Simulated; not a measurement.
# C₂H₆BClSi: geometry optimisation

The runs use an electronic-structure code; RKS B3LYP-D4/def2-SVP.

### Step 1. Starting geometry

SMILES `Cl[SiH]1CBC1`, 11 atoms, charge 0, spin multiplicity 1.

Atoms are counted from 1 here; the program's logs count them from 0.

Bond lengths: Cl1–Si2 2.092 Å, Si2–C3 1.909 Å, Si2–C5 1.909 Å, Si2–H6 1.497 Å, C3–B4 1.577 Å, C3–H7 1.114 Å, C3–H8 1.103 Å, B4–C5 1.577 Å, B4–H9 1.218 Å, C5–H10 1.114 Å, C5–H11 1.103 Å. Angles: Cl1–Si2–C3 115.9°, Cl1–Si2–C5 116.0°, Cl1–Si2–H6 107.2°, C3–Si2–C5 82.2°, C3–Si2–H6 117.2°, C5–Si2–H6 117.1°, Si2–C3–B4 80.2°, Si2–C3–H7 100.7°, Si2–C3–H8 126.7°, B4–C3–H7 112.0°, B4–C3–H8 123.0°, H7–C3–H8 110.0°, C3–B4–C5 105.5°, C3–B4–H9 125.4°, C5–B4–H9 125.4°, Si2–C5–B4 80.2°, Si2–C5–H10 100.8°, Si2–C5–H11 126.7° and more.

Coordinates:

| atom | x (Å) | y (Å) | z (Å) |
| --- | --- | --- | --- |
| Cl1 | -2.1014 | -1.1628 | -1.5980 |
| Si2 | -1.0562 | 0.0148 | -0.2212 |
| C3 | 0.1551 | -0.9159 | 0.9246 |
| B4 | 1.0321 | 0.3481 | 0.5781 |
| C5 | 0.5603 | 0.8082 | -0.8551 |
| H6 | -2.0527 | 0.9225 | 0.4302 |
| H7 | 0.4125 | -1.7916 | 0.2851 |
| H8 | -0.0381 | -1.2477 | 1.9587 |
| H9 | 1.6122 | 1.0485 | 1.3889 |
| H10 | 0.8544 | 0.0797 | -1.6452 |
| H11 | 0.6870 | 1.8393 | -1.2258 |

### Step 2. Relaxation

Contents of input.yaml:

```yaml
crystal:
  periodic: [false, false, false]
  atoms:
    - { symbol: Cl, position_ang: [-2.101365, -1.162761, -1.597962] }
    - { symbol: Si, position_ang: [-1.056204, 0.01478, -0.22122] }
    - { symbol: C, position_ang: [0.155098, -0.915882, 0.924555] }
    - { symbol: B, position_ang: [1.032083, 0.348065, 0.578099] }
    - { symbol: C, position_ang: [0.560267, 0.808172, -0.855082] }
    - { symbol: H, position_ang: [-2.052694, 0.922523, 0.430216] }
    - { symbol: H, position_ang: [0.412522, -1.791619, 0.285111] }
    - { symbol: H, position_ang: [-0.038099, -1.247725, 1.958724] }
    - { symbol: H, position_ang: [1.612227, 1.048537, 1.38895] }
    - { symbol: H, position_ang: [0.854392, 0.079724, -1.645194] }
    - { symbol: H, position_ang: [0.686975, 1.839287, -1.225797] }
basis:
  gaussian: { orbitals: def2-SVP }
hamiltonian:
  xc: { name: B3LYP }
  dispersion: d4
output:
  forces: true
relax:
  f_tol: 0.003
  max_steps: 120
```

Launch:

```sh
$ dft run input.yaml --threads 1 --pin off --max-ram 2560MiB --backend cpu --events-out ev --progress --plain --runs-dir out
```

**Question.** How long does this run take on 1 thread of Arm Neoverse V1, shared host, and how much memory does it need?

About 48 s, with a peak of 0.24 GiB.
